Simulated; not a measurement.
# Be2Pt: one candidate structure

Where does Be2Pt go from the start given, ThSi2 type (I4_1/amd, No. 141)?

Method: DFT PBE, scalar-relativistic, plane waves, PAW.

## Step 1: The starting structure

Symmetry: I4_1/amd, No. 141, tetragonal system. Conventional cell: a = 3.282 Å, b = 3.282 Å, c = 11.413 Å, α = 90.00°, β = 90.00°, γ = 90.00°. Around Be (site symmetry 2mm) lie 3 Be at 1.89 to 1.91 Å. Pt (site symmetry -4m2) has 12 Be at 2.51 Å as nearest neighbours.

Coordinates:

```
Be Pt
1.0
    -1.64118    1.64118    5.70633
     1.64118   -1.64118    5.70633
     1.64118    1.64118   -5.70633
Be Pt
4 2
Cartesian
  0.0000 0.0000 4.7534
  1.6412 0.0000 1.9002
  1.6412 0.0000 3.8061
  0.0000 0.0000 6.6593
  0.0000 0.0000 0.0000
  0.0000 1.6412 2.8532
```

## Step 2: A first look at the start

Input file input.yaml:

```yaml
crystal:
  lattice:
    - [-1.6411770949, 1.6411770949, 5.7063321868]
    - [1.6411770949, -1.6411770949, 5.7063321868]
    - [1.6411770949, 1.6411770949, -5.7063321868]
  atoms:
    - { symbol: Be, position: [0.4165, 0.4165, 0.0] }
    - { symbol: Be, position: [0.1665, 0.6665, 0.5] }
    - { symbol: Be, position: [0.3335, 0.8335, 0.5] }
    - { symbol: Be, position: [0.5835, 0.5835, 0.0] }
    - { symbol: Pt, position: [0.0, 0.0, 0.0] }
    - { symbol: Pt, position: [0.75, 0.25, 0.5] }
basis:
  ecutwfc: 420
kpoints:
  mp_grid: { grid: [8, 8, 8] }
hamiltonian:
  xc: pbe
scf:
  occupations: { method: gaussian, width: 0.1 }
  lower_state_search: "off"
output:
  forces: true
  stress: true
  eigenvalues: true
```

The run is started by

```
$ dft run input.yaml --threads 1 --pin off --max-ram 2560MiB --backend cpu --events-out ev --progress --plain --runs-dir out
```

What it wrote (excerpt; [...] marks lines left out):

```text
Warning: RAYON_NUM_THREADS=1 ignored (pool sized by the plan → 1); use --threads N
[...]
Pseudopotentials: kind: paw
Pseudopotential: Be, paw, valence charge 2, recommended cutoff 420 eV (normal), Be.paw
Pseudopotential: Pt, paw, valence charge 18, recommended cutoff 420 eV (normal), Pt.paw
Functional definition: PBE
[...]
Crystal: 6 atoms, lattice volume = 61.479 Å³
Basis set: ecut = 420 eV, 1215 PW (Γ), FFT grids on a1+a3, a2+a3, a3, exchange–correlation on 48×48×90 points (8 copies of the dense FFT grid, shifted against one another)
Bands: 28, of which v1, the nominal top of the filled ones, is band 22 counted from 1 (21 counted from 0)
Symmetry: 16 space group operations
[...]
SCF converged after 7 iterations
Free energy (F): -25417.529316 eV
[...]
E sigma→0 (E₀):  -25417.525215 eV
Entropy (-TS):   -0.008201 eV (-1.367 meV/atom)
Fermi energy:    15.679808 eV
[...]
--- Forces (eV/Å), atoms counted from 1 ---
  atom   1  Be    -0.00000000    -0.00000000    -0.04891455
  atom   2  Be     0.00000000    -0.00000000    -0.04891455
  atom   3  Be    -0.00000000     0.00000000     0.04891455
  atom   4  Be    -0.00000000    -0.00000000     0.04891455
  atom   5  Pt     0.00000000     0.00000000     0.00000000
  atom   6  Pt     0.00000000     0.00000000     0.00000000
[...]
--- Stress (GPa, compression-positive) ---
        0.427334       0.000000       0.000000
        0.000000       0.427334       0.000000
        0.000000       0.000000      20.354201
  P = ⅓ Tr σ = 7.0696 GPa (70.696 kbar)
--- Band table (eV; the first three rows and the last of 59) ---
[...]
```

It took 5 s on 1 thread of Intel Xeon Platinum 8488C (Sapphire Rapids), shared host; peak memory 0.4 GiB.

The probe gives pressure 7.1 GPa, largest force 0.05 eV/Å, gap on this mesh none (metal). Stress or forces are large, so a loose relaxation on a coarse mesh comes first.

## Step 3: Rough relaxation on the coarse mesh

Edit input.yaml of step 2 so:

```diff
@@ -25 +25,6 @@
   eigenvalues: true
+relax:
+  adjacent_minimum: "off"
+  f_tol: 0.04
+  max_steps: 70
+  cell: { stress_tol: 0.4 }
```

The run is started by

```
$ dft run input.yaml --threads 1 --pin off --max-ram 2560MiB --backend cpu --events-out ev --progress --plain --runs-dir out
```

What it wrote:

```text
Warning: RAYON_NUM_THREADS=1 ignored (pool sized by the plan → 1); use --threads N
basis.fft_grid_basis auto: the FFT boxes are laid along the combinations [[1, 0, 1], [0, 1, 1], [0, 0, 1]] of the cell's own vectors, 3.282, 3.282 and 6.160 Å long. The dense box has 24×24×45 points. Along the cell's own vectors, as sized, it would have 45×45×45, 3.52 times as many. Of the 16 symmetry operations that the crystal satisfies within crystal.symmetry.tolerance (time reversal apart; of a slab, those that keep its plane) the dense box along the cell's own vectors carries 16, and the one as laid loses 12 of those. basis.fft_grid_basis: typed keeps the cell's own vectors: state it where this run's energies or levels are differenced outside the engine with another run's, or held beside a run that keeps those vectors.
Engine: dft, x86_64-unknown-linux-gnu
[... 4 set-up lines as earlier in the session ...]
  parameter kappa = 0.804
  parameter beta = 0.06672455060314922
  exchange = pbe_x(kappa = kappa, mu = beta*pi^2/3)
  correlation = pbe_c(beta = beta)
Crystal: 6 atoms, lattice volume = 61.479 Å³
Basis set: ecut = 420 eV, 1215 PW (Γ), FFT grids on a1+a3, a2+a3, a3, exchange–correlation on 48×48×90 points (8 copies of the dense FFT grid, shifted against one another)
Bands: 28, of which v1, the nominal top of the filled ones, is band 22 counted from 1 (21 counted from 0)
[... 1 set-up line as earlier in the session ...]
Space group: I41/amd (ITA 141), of the structure as read, at distance tolerance 3.9e-5 Å
k-points: 59 of 512
Non-local potential: Be, projectors of the file, l = 0: 2, l = 1: 2, l = 2: 1
Non-local potential: Pt, projectors of the file, l = 0: 3, l = 1: 2, l = 2: 2, l = 3: 1
PAW form: soft (Blöchl's): semilocal exchange-correlation on the pseudo side does not see the compensation charge
PAW one-centre angular grid: Be, 110 points (default); XC on 64 Gauss nodes
PAW one-centre angular grid: Pt, 590 points (default); XC on 64 Gauss nodes
Initial density: superposition of atomic densities (neutral atoms: chi_scale 0, normalization atom), corrected by the library's trained network
Initial wavefunctions: pseudopotential atomic-orbital guess
Functional: x = pbe(κ = 0.804, μ = 0.2195149727645171), c = pbe(β = 0.06672455060314922)
SCF iter   1: F=—  HF=-25417.529856 eV  |F-HF|=—  |Δ(HF+E_count)|=         —  Δρ=5.85e-3  dr2=4.82e-3  ethr=1.77e-3  ⟨swp⟩=5.6  Hψ=7387  notcnv=0  defer=1
preconditioner: auto → Kerker (q_TF=auto, 2.580 Å⁻¹)  [metal: Δε(μ)=0.077 eV  Ē_g=8.026 eV  σ=0.100 eV  W_gap=0.37  n_scr=20 (ndim 8)  ℏωp=25.1 eV  f_vac=0.000  D(μ)=1.63/eV (n_scr^D=10)]
SCF iter   2: F=—  HF=-25417.529751 eV  |F-HF|=—  |Δ(HF+E_count)|=   1.05e-4  Δρ=3.40e-3  dr2=2.65e-3  ethr=1.09e-5  ⟨swp⟩=1.7  Hψ=2339  notcnv=0  defer=2
SCF iter   3: F=—  HF=-25417.529543 eV  |F-HF|=—  |Δ(HF+E_count)|=   2.08e-4  Δρ=1.02e-3  dr2=5.38e-4  ethr=6.03e-6  ⟨swp⟩=2.0  Hψ=2253  notcnv=0  defer=2
SCF iter   4: F=—  HF=-25417.529492 eV  |F-HF|=—  |Δ(HF+E_count)|=   5.09e-5  Δρ=3.82e-4  dr2=1.06e-4  ethr=1.22e-6  ⟨swp⟩=1.1  Hψ=1660  notcnv=0  defer=2
SCF iter   5: F=—  HF=-25417.529475 eV  |F-HF|=—  |Δ(HF+E_count)|=   1.75e-5  Δρ=4.84e-5  dr2=1.40e-6  ethr=2.42e-7  ⟨swp⟩=2.2  Hψ=2203  notcnv=0  defer=2
SCF iter   6: F=—  HF=-25417.529316 eV  |F-HF|=—  |Δ(HF+E_count)|=   1.59e-4  Δρ=9.90e-6  dr2=7.10e-8  ethr=2.27e-10  ⟨swp⟩=6.2  Hψ=7632  notcnv=0
SCF iter   7: F=-25417.529316 eV  HF=-25417.529316 eV  |F-HF|=5.53e-9  |Δ(HF+E_count)|=   9.46e-9  Δρ=2.73e-6  dr2=7.00e-9  ethr=1.61e-10  ⟨swp⟩=2.0  Hψ=4778  notcnv=0
SCF 1 converged in 7 iterations: F = -25417.529316 eV  dr2 = 7.00e-9
relax step   1: F+E_penalty+E_count = -25417.52931574 eV  Δ(F+E_penalty+E_count) = +0.000e0 eV  max|allowed force component| = 4.891e-2 eV/Å  Δτ_max = 0.0000 Å  P = +7.070 GPa  Ω = 61.479 Å³  (7 SCF iters, dr2 threshold 1.00e-7 eV, accepted)
Crystal: 6 atoms, lattice volume = 63.114 Å³
Basis set: ecut = 420 eV, 1249 PW (Γ), FFT grids on a1+a3, a2+a3, a3, exchange–correlation on 48×48×90 points (8 copies of the dense FFT grid, shifted against one another)
Initial density: handed on by an earlier stage of this run
Initial wavefunctions: those handed on with the density
iter 1 solved again at ethr=2.30e-4 eV; its pass at ethr=3.10e-3 eV (dr2=1.01e-1 eV) is discarded
SCF iter   1: F=—  HF=-25417.864813 eV  |F-HF|=—  |Δ(HF+E_count)|=         —  Δρ=9.63e-3  dr2=1.03e-1  ethr=2.30e-4  ⟨swp⟩=1.0  Hψ=8403  notcnv=0
preconditioner: auto → Kerker (q_TF=auto, 2.569 Å⁻¹)  [metal: Δε(μ)=0.104 eV  Ē_g=7.916 eV  σ=0.100 eV  W_gap=0.46  n_scr=20 (ndim 8)  ℏωp=24.7 eV  f_vac=0.000  D(μ)=1.86/eV (n_scr^D=12)]
SCF iter   2: F=—  HF=-25417.843955 eV  |F-HF|=—  |Δ(HF+E_count)|=   2.09e-2  Δρ=3.59e-3  dr2=9.98e-3  ethr=2.30e-4  ⟨swp⟩=2.1  Hψ=2407  notcnv=0
SCF iter   3: F=—  HF=-25417.841901 eV  |F-HF|=—  |Δ(HF+E_count)|=   2.05e-3  Δρ=1.67e-3  dr2=1.78e-3  ethr=2.27e-5  ⟨swp⟩=1.1  Hψ=1655  notcnv=0
SCF iter   4: F=—  HF=-25417.841417 eV  |F-HF|=—  |Δ(HF+E_count)|=   4.84e-4  Δρ=2.19e-4  dr2=2.90e-5  ethr=4.05e-6  ⟨swp⟩=2.2  Hψ=2539  notcnv=0
SCF iter   5: F=—  HF=-25417.841281 eV  |F-HF|=—  |Δ(HF+E_count)|=   1.35e-4  Δρ=3.52e-5  dr2=4.19e-7  ethr=1.36e-9  ⟨swp⟩=4.1  Hψ=8099  notcnv=0
SCF iter   6: F=-25417.841281 eV  HF=-25417.841281 eV  |F-HF|=4.15e-8  |Δ(HF+E_count)|=   7.07e-8  Δρ=1.01e-5  dr2=7.57e-8  ethr=9.52e-10  ⟨swp⟩=2.0  Hψ=5382  notcnv=0
SCF 2 converged in 6 iterations: F = -25417.841281 eV  dr2 = 7.57e-8
relax step   2: F+E_penalty+E_count = -25417.84128140 eV  Δ(F+E_penalty+E_count) = -3.120e-1 eV  max|allowed force component| = 2.807e-1 eV/Å  Δτ_max = 0.0139 Å  P = +2.714 GPa  Ω = 63.114 Å³  energy of the carried Pulay correction = -5.785e-4 eV  (6 SCF iters, dr2 threshold 6.00e-7 eV, accepted)
Crystal: 6 atoms, lattice volume = 63.071 Å³
Basis set: ecut = 420 eV, 1225 PW (Γ), FFT grids on a1+a3, a2+a3, a3, exchange–correlation on 48×48×90 points (8 copies of the dense FFT grid, shifted against one another)
iter 1 solved again at ethr=7.60e-5 eV; its pass at ethr=3.10e-3 eV (dr2=3.35e-2 eV) is discarded
SCF iter   1: F=—  HF=-25418.103248 eV  |F-HF|=—  |Δ(HF+E_count)|=         —  Δρ=6.44e-3  dr2=3.47e-2  ethr=7.60e-5  ⟨swp⟩=1.4  Hψ=8900  notcnv=0
preconditioner: auto → Kerker (q_TF=auto, 2.569 Å⁻¹)  [metal: Δε(μ)=0.036 eV  Ē_g=7.971 eV  σ=0.100 eV  W_gap=0.20  n_scr=20 (ndim 8)  ℏωp=24.7 eV  f_vac=0.000  D(μ)=1.93/eV (n_scr^D=12)]
SCF iter   2: F=—  HF=-25418.097089 eV  |F-HF|=—  |Δ(HF+E_count)|=   6.16e-3  Δρ=3.55e-3  dr2=9.51e-3  ethr=7.60e-5  ⟨swp⟩=1.0  Hψ=1652  notcnv=0
SCF iter   3: F=—  HF=-25418.094408 eV  |F-HF|=—  |Δ(HF+E_count)|=   2.68e-3  Δρ=9.76e-4  dr2=8.28e-4  ethr=2.16e-5  ⟨swp⟩=1.7  Hψ=1848  notcnv=0
SCF iter   4: F=—  HF=-25418.094130 eV  |F-HF|=—  |Δ(HF+E_count)|=   2.79e-4  Δρ=1.55e-4  dr2=1.71e-5  ethr=1.88e-6  ⟨swp⟩=2.1  Hψ=2328  notcnv=0
SCF iter   5: F=—  HF=-25418.094060 eV  |F-HF|=—  |Δ(HF+E_count)|=   6.98e-5  Δρ=2.87e-5  dr2=3.82e-7  ethr=3.88e-8  ⟨swp⟩=2.0  Hψ=2407  notcnv=0
SCF iter   6: F=-25418.094060 eV  HF=-25418.094060 eV  |F-HF|=1.19e-8  |Δ(HF+E_count)|=   3.40e-8  Δρ=5.97e-6  dr2=2.09e-8  ethr=8.67e-10  ⟨swp⟩=2.1  Hψ=5989  notcnv=0
SCF 3 converged in 6 iterations: F = -25418.094060 eV  dr2 = 2.09e-8
relax step   3: F+E_penalty+E_count = -25418.09405964 eV  Δ(F+E_penalty+E_count) = -2.528e-1 eV  max|allowed force component| = 1.344e-1 eV/Å  Δτ_max = 0.0319 Å  P = +3.845 GPa  Ω = 63.071 Å³  energy of the carried Pulay correction = -5.635e-4 eV  (6 SCF iters, dr2 threshold 6.00e-7 eV, accepted)
[... from here on, the SCF cycles and remarks between the steps are left out ...]
relax step   4: F+E_penalty+E_count = -25418.23236565 eV  Δ(F+E_penalty+E_count) = -1.383e-1 eV  max|allowed force component| = 4.740e-2 eV/Å  Δτ_max = 0.0265 Å  P = -0.115 GPa  Ω = 65.072 Å³  energy of the carried Pulay correction = -1.252e-3 eV  (6 SCF iters, dr2 threshold 6.00e-7 eV, accepted)
relax step   5: F+E_penalty+E_count = -25418.29613668 eV  Δ(F+E_penalty+E_count) = -6.377e-2 eV  max|allowed force component| = 9.412e-2 eV/Å  Δτ_max = 0.0098 Å  P = +0.410 GPa  Ω = 65.374 Å³  energy of the carried Pulay correction = -1.354e-3 eV  (6 SCF iters, dr2 threshold 6.00e-7 eV, accepted)
relax step   6: F+E_penalty+E_count = -25418.29775104 eV  Δ(F+E_penalty+E_count) = -1.614e-3 eV  max|allowed force component| = 2.698e-2 eV/Å  Δτ_max = 0.0078 Å  P = -0.127 GPa  Ω = 65.722 Å³  energy of the carried Pulay correction = -1.471e-3 eV  (6 SCF iters, dr2 threshold 6.00e-7 eV, accepted)
relax step   7: F+E_penalty+E_count = -25418.34441346 eV  Δ(F+E_penalty+E_count) = -4.666e-2 eV  max|allowed force component| = 2.321e-2 eV/Å  Δτ_max = 0.0000 Å  P = +0.998 GPa  Ω = 65.722 Å³  stress off target by 2.88e0 GPa  SCF on the basis re-selected at this cell (its energy is not comparable with the rows above)  (6 SCF iters)
relax step   8: F+E_penalty+E_count = -25418.36105242 eV  Δ(F+E_penalty+E_count) = -1.664e-2 eV  max|allowed force component| = 1.284e-3 eV/Å  Δτ_max = 0.0047 Å  P = +0.382 GPa  Ω = 66.336 Å³  energy of the carried Pulay correction = -1.748e-4 eV  (6 SCF iters, dr2 threshold 6.00e-7 eV, accepted)
relax step   9: F+E_penalty+E_count = -25418.36606652 eV  Δ(F+E_penalty+E_count) = -5.014e-3 eV  max|allowed force component| = 4.074e-2 eV/Å  Δτ_max = 0.0071 Å  P = +0.524 GPa  Ω = 66.729 Å³  energy of the carried Pulay correction = -2.858e-4 eV  (6 SCF iters, dr2 threshold 6.00e-7 eV, accepted)
relax step  10: F+E_penalty+E_count = -25418.36643215 eV  Δ(F+E_penalty+E_count) = -3.656e-4 eV  max|allowed force component| = 9.370e-3 eV/Å  Δτ_max = 0.0016 Å  P = -0.105 GPa  Ω = 66.976 Å³  energy of the carried Pulay correction = -3.692e-4 eV  (6 SCF iters, dr2 threshold 6.00e-7 eV, accepted)
Basis set: ecut = 420 eV, 1283 PW (Γ), FFT grids on a1+a3, a2+a3, a3, exchange–correlation on 48×48×108 points (8 copies of the dense FFT grid, shifted against one another)
iter 1 solved again at ethr=3.68e-7 eV; its pass at ethr=3.10e-3 eV (dr2=1.62e-4 eV) is discarded
SCF iter   1: F=—  HF=-25418.366854 eV  |F-HF|=—  |Δ(HF+E_count)|=         —  Δρ=9.64e-5  dr2=5.06e-7  ethr=3.68e-7  ⟨swp⟩=2.9  Hψ=11271  notcnv=0
preconditioner: auto → Kerker (q_TF=auto, 2.544 Å⁻¹)  [metal: Δε(μ)=0.007 eV  Ē_g=7.765 eV  σ=0.100 eV  W_gap=0.04  n_scr=20 (ndim 8)  ℏωp=24.0 eV  f_vac=0.000  D(μ)=2.18/eV (n_scr^D=12)]
SCF iter   2: F=—  HF=-25418.366796 eV  |F-HF|=—  |Δ(HF+E_count)|=   5.72e-5  Δρ=4.87e-5  dr2=1.19e-7  ethr=1.15e-9  ⟨swp⟩=2.1  Hψ=2587  notcnv=0
iter 3 did not close the SCF: its close was put off for the readings that it lacked (scf_convergence_deferred on its scf_iter line)
SCF iter   3: F=-25418.366799 eV  HF=-25418.366799 eV  |F-HF|=5.85e-9  |Δ(HF+E_count)|=   2.51e-6  Δρ=2.95e-6  dr2=1.29e-9  ethr=2.70e-10  ⟨swp⟩=2.0  Hψ=2924  notcnv=0
iter 4 did not close the SCF: its close was put off for the readings that it lacked (scf_convergence_deferred on its scf_iter line)
SCF iter   4: F=-25418.366799 eV  HF=-25418.366799 eV  |F-HF|=4.00e-11  |Δ(HF+E_count)|=   5.96e-9  Δρ=4.32e-7  dr2=6.30e-11  ethr=2.94e-12  ⟨swp⟩=2.4  Hψ=2885  notcnv=0
iter 5 did not close the SCF: its close was put off for the readings that it lacked (scf_convergence_deferred on its scf_iter line)
SCF iter   5: F=-25418.366799 eV  HF=-25418.366799 eV  |F-HF|=0.00e0  |Δ(HF+E_count)|=  4.73e-11  Δρ=8.34e-8  dr2=6.88e-12  ethr=1.00e-12  ⟨swp⟩=1.0  Hψ=1652  notcnv=0
iter 6 did not close the SCF: its close was put off for the readings that it lacked (scf_convergence_deferred on its scf_iter line)
SCF iter   6: F=-25418.366799 eV  HF=-25418.366799 eV  |F-HF|=0.00e0  |Δ(HF+E_count)|=    0.00e0  Δρ=2.27e-8  dr2=3.42e-13  ethr=1.00e-12  ⟨swp⟩=1.0  Hψ=1652  notcnv=0
SCF iter   7: F=-25418.366799 eV  HF=-25418.366799 eV  |F-HF|=0.00e0  |Δ(HF+E_count)|=  1.09e-11  Δρ=3.84e-9  dr2=1.01e-14  ethr=1.00e-12  ⟨swp⟩=1.1  Hψ=3583  notcnv=0
SCF 11 converged in 7 iterations: F = -25418.366799 eV  dr2 = 1.01e-14
relax step  11: F+E_penalty+E_count = -25418.36679900 eV  Δ(F+E_penalty+E_count) = -3.669e-4 eV  max|allowed force component| = 9.340e-3 eV/Å  Δτ_max = 0.0000 Å  P = -0.110 GPa  Ω = 66.976 Å³  stress off target by 1.19e-1 GPa  SCF on the basis re-selected at this cell (its energy is not comparable with the rows above)  (7 SCF iters)
basis re-selected at this cell: Δ(F+E_penalty+E_count) = -3.669e-4 eV, ΔP = -0.005 GPa vs the last step (what re-selecting the basis moved, of the pressure what is left beyond the Pulay correction that the steps carried, after the strain that the cell walked since its last selection, with what the two solves' SCF thresholds leave and, on support functions, any second-order correction that the steps lacked; it is no measure of the basis error at this ecutwfc). The dense FFT grid was sized anew with the basis: this SCF ran on 24×24×54 points, the steps before it on 24×24×50, so part of this shift can come from that change (see relax.cell in the input reference). This SCF's stress stands 1.19e-1 GPa from its target on what of the cell is left free (relax.cell.stress_tol is 4.00e-1 GPa) and its largest allowed force component is 9.34e-3 eV/Å (relax.f_tol is 4.00e-2 eV/Å): within both
SCF converged after 7 iterations
Free energy (F): -25418.366799 eV
Harris-Foulkes:  -25418.366799 eV  (|F-HF|=0.00e0)
Internal energy: -25418.355894 eV  (E = F + TS)
E sigma→0 (E₀):  -25418.361347 eV
Entropy (-TS):   -0.010905 eV (-1.817 meV/atom)
Fermi energy:    14.273222 eV
--- Per-component energies (eV) ---
  E_band       = -523.019847
  E_kinetic    = 1356.183067
  E_local      = -4601.647535  (includes V_loc(G=0)·N_el)
  E_nonlocal   = 416.515510
  E_hartree    = 1788.986770
  E_xc         = -602.443087
  E_vxc        = -688.643916  (∫ρ·V_xc dr)
  E_paw        = -19146.357202  (= ΣΔE_a)
  E_vpaw       = -583.400891  (= ΣTr[D̂ρ^β])
  E_aug_tail   = 0.000374  (compensation charges beyond the density's cutoff)
  E_ewald      = -4629.593791
  E_smearing   = -0.010905  (= −TS)
  E_closure    = -0.000000  (closes the sum)
  Σ components = -25418.366799   (vs F -25418.366799, Δ=0.00e0)
--- Forces (eV/Å), atoms counted from 1 ---
  atom   1  Be     0.00000000    -0.00000000     0.00933988
  atom   2  Be     0.00000000    -0.00000000     0.00933988
  atom   3  Be     0.00000000    -0.00000000    -0.00933988
  atom   4  Be     0.00000000    -0.00000000    -0.00933988
  atom   5  Pt     0.00000000    -0.00000000     0.00000000
  atom   6  Pt    -0.00000000    -0.00000000     0.00000000
  max |Σ_I F_I| component: 1.16e-17 eV/Å
--- Stress (GPa, compression-positive) ---
       -0.119080       0.000000       0.000000
        0.000000      -0.119080       0.000000
        0.000000       0.000000      -0.091657
  P = ⅓ Tr σ = -0.1099 GPa (-1.099 kbar)
--- Band table (eV; the first three rows and the last of 59) ---
  k-point 0: bands = ["-84.5009", "-84.5009", "-38.7437", "-38.7437", "-38.7436", "-38.7436", "-38.6683", "-38.6626", "3.7673", "5.1668", "7.6045", "8.5469", "9.0263", "9.0741", "11.0670", "11.0670", "11.0716", "11.0716", "11.7613", "11.7988", "11.8162", "16.3644", "16.5860", "17.3202", "17.3202", "17.9078", "17.9078", "23.3354"]
  k-point 1: bands = ["-84.5002", "-84.5001", "-38.7555", "-38.7554", "-38.7552", "-38.7551", "-38.6659", "-38.6607", "4.3042", "5.7744", "7.6731", "8.9050", "9.2288", "9.2967", "10.5746", "10.6641", "10.8596", "11.0931", "11.1447", "11.5177", "11.8755", "15.8818", "16.3481", "17.0698", "17.3332", "17.7751", "17.8710", "21.4739"]
  k-point 2: bands = ["-84.4984", "-84.4983", "-38.7835", "-38.7834", "-38.7829", "-38.7828", "-38.6599", "-38.6560", "5.7847", "7.2801", "7.8988", "9.0874", "9.4500", "9.8465", "9.9388", "9.9631", "10.1100", "10.3333", "10.4490", "11.9218", "12.8153", "14.8352", "15.4755", "16.1215", "17.5551", "17.8843", "19.0882", "20.3019"]
  k-point 58: bands = ["-84.5009", "-84.5009", "-38.7439", "-38.7439", "-38.7433", "-38.7433", "-38.6654", "-38.6654", "4.3325", "4.3325", "8.2268", "8.2268", "9.0307", "9.0307", "10.7583", "10.7583", "11.4557", "11.4557", "11.7800", "11.7800", "13.1923", "13.1923", "16.3681", "16.3681", "19.8718", "19.8718", "20.4852", "20.4852"]
--- Relaxed structure (9 steps of the walk, 9 accepted, 2 SCFs on fresh bases) ---
  F+E_penalty+E_count = -25418.36679900 eV   max|allowed force component| = 9.340e-3 eV/Å   (the final SCF, on the basis selected at the relaxed cell)
  cell:  # Å, volume = 66.9756 Å³
    - [-1.5285504092605056, 1.5285504092605056, 7.166339575427014]
    - [1.5285504092605056, -1.5285504092605056, 7.166339575427014]
    - [1.5285504092605056, 1.5285504092605056, -7.166339575427014]
  atoms:
    - { symbol: Be, position: [0.4252673223662647, 0.4252673223662647, 7.63454374749661e-34] }
    - { symbol: Be, position: [0.1752673223662647, 0.6752673223662646, 0.5] }
    - { symbol: Be, position: [0.3247326776337352, 0.8247326776337354, 0.5000000000000001] }
    - { symbol: Be, position: [0.5747326776337353, 0.5747326776337353, -1.0636991540456616e-33] }
    - { symbol: Pt, position: [-2.659997686413881e-19, -2.6599976864138827e-19, -2.1926823439712734e-35] }
    - { symbol: Pt, position: [0.7500000000000001, 0.24999999999999997, 0.5000000000000001] }
```

Run time: 58 s. Hardware: 1 thread of Intel Xeon Platinum 8488C (Sapphire Rapids), shared host; peak memory 0.44 GiB.

The steps of the relaxation:

```
step  E - E(step 1) (eV/cell)  largest force component (eV/Å)  pressure (GPa)  volume (Å³)
   1                   0.0000                          0.0489            7.07        61.48
   2                  -0.3120                          0.2807            2.71        63.11
   3                  -0.5647                          0.1344            3.84        63.07
   4                  -0.7031                          0.0474           -0.12        65.07
   5                  -0.7668                          0.0941            0.41        65.37
   6                  -0.7684                          0.0270           -0.13        65.72
   7                  -0.8151                          0.0232            1.00        65.72
   8                  -0.8317                          0.0013            0.38        66.34
   9                  -0.8368                          0.0407            0.52        66.73
  10                  -0.8371                          0.0094           -0.10        66.98
  11                  -0.8375                          0.0093           -0.11        66.98
```

Step 1 is the start. Steps 7, 11 each repeat the geometry before them on a plane-wave basis chosen anew, so the energy can jump there without any move.

Lengths and angles in the start's conventional setting:

|  | before | after | change |
| --- | --- | --- | --- |
| a (Å) | 3.282 | 3.057 | -6.9 % |
| b (Å) | 3.282 | 3.057 | -6.9 % |
| c (Å) | 11.413 | 14.333 | +25.6 % |
| volume (Å³/atom) | 10.25 | 11.16 | +8.9 % |
| shortest distance (Å) | 1.895 | 2.101 | +10.9 % |
| space group (0.01 Å) | I4_1/amd | I4_1/amd | same |

Forces and stress were held to the start's 16 operations: a distortion of lower symmetry was not tested.

[end of part 1 of 2]
